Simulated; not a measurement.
# KTmS2: the cost of one run

Computed with an electronic-structure code (DFT without spin or U, then constrained RPA, scalar-relativistic, plane waves, PAW, unless a step's input says otherwise).

1 further run of the same task is left out (set aside as unsound or not needed).

## 1. The starting structure

Symmetry: C2/m, No. 12, monoclinic system. The conventional cell has a = 6.888 Å, b = 4.022 Å, c = 7.564 Å, α = 90.00°, β = 107.95°, γ = 90.00°. K (site symmetry 2/m) has 6 S at 3.15 to 3.16 Å as nearest neighbours. Tm (site symmetry 2/m) has 6 S at 2.73 Å as nearest neighbours. S (site symmetry m) is surrounded by 3 Tm at 2.73 Å and 3 K at 3.15 to 3.16 Å.

Cell or atoms stand a little off a more symmetric structure (R-3m at a tolerance of 0.3 Å), so results at this geometry aren't those of that ideal crystal.

As a file:

```
K Tm S
1.0
     2.00389    1.15695    7.20121
    -1.98432    1.17657    7.19270
     0.02678   -2.30675    7.19270
K Tm S
1 1 2
Direct
  0.50000 0.50000 0.50000
  0.00000 0.00000 0.00000
  0.26455 0.26684 0.26684
  0.73545 0.73316 0.73316
```

At PBE, an earlier run found 1.77 GPa for this cell of 24.919 Å³/atom (8×8×8 mesh), no gap, moments in the atoms' spheres Tm 1.70; S 0.09 μB.

The cell stays fixed from here on.

## 2. The state to be screened: PBE, no spin, no U

The input, input.yaml:

```yaml
crystal:
  lattice:
    - [2.0038883625, 1.1569454855, 7.2012123533]
    - [-1.9843155707, 1.1765678146, 7.1927003697]
    - [0.0267798314, -2.3067516006, 7.1927003697]
  atoms:
    - { symbol: K, position: [0.5, 0.5, 0.5] }
    - { symbol: Tm, position: [0.0, 0.0, 0.0] }
    - { symbol: S, position: [0.2645520648, 0.2668356645, 0.2668356645] }
    - { symbol: S, position: [0.7354479352, 0.7331643355, 0.7331643355] }
basis:
  ecutwfc: 420
  ecutrho_ratio: 4
kpoints:
  mp_grid: { grid: [4, 4, 4] }
hamiltonian:
  xc: pbe
scf:
  occupations: { method: gaussian, width: 0.05 }
  n_extra_bands: 21
output:
  forces: true
  stress: true
  eigenvalues: true
  populations: true
  hubbard: { sites: [{ species: Tm, l: f }] }
  dos: { projected: true, de: 0.02 }
  write_density: true
  write_potential: true
  elf: true
  volumetric_format: npy
```

Started as:

```sh
$ dft run input.yaml --threads 4 --pin off --max-ram 6144MiB --backend cpu --events-out ev --progress --plain --runs-dir out
```

Q: Estimate wall time and peak memory on 4 threads of Intel Xeon Platinum 8488C (Sapphire Rapids), shared host.

About 3.1 s, with a peak of 0.54 GiB.
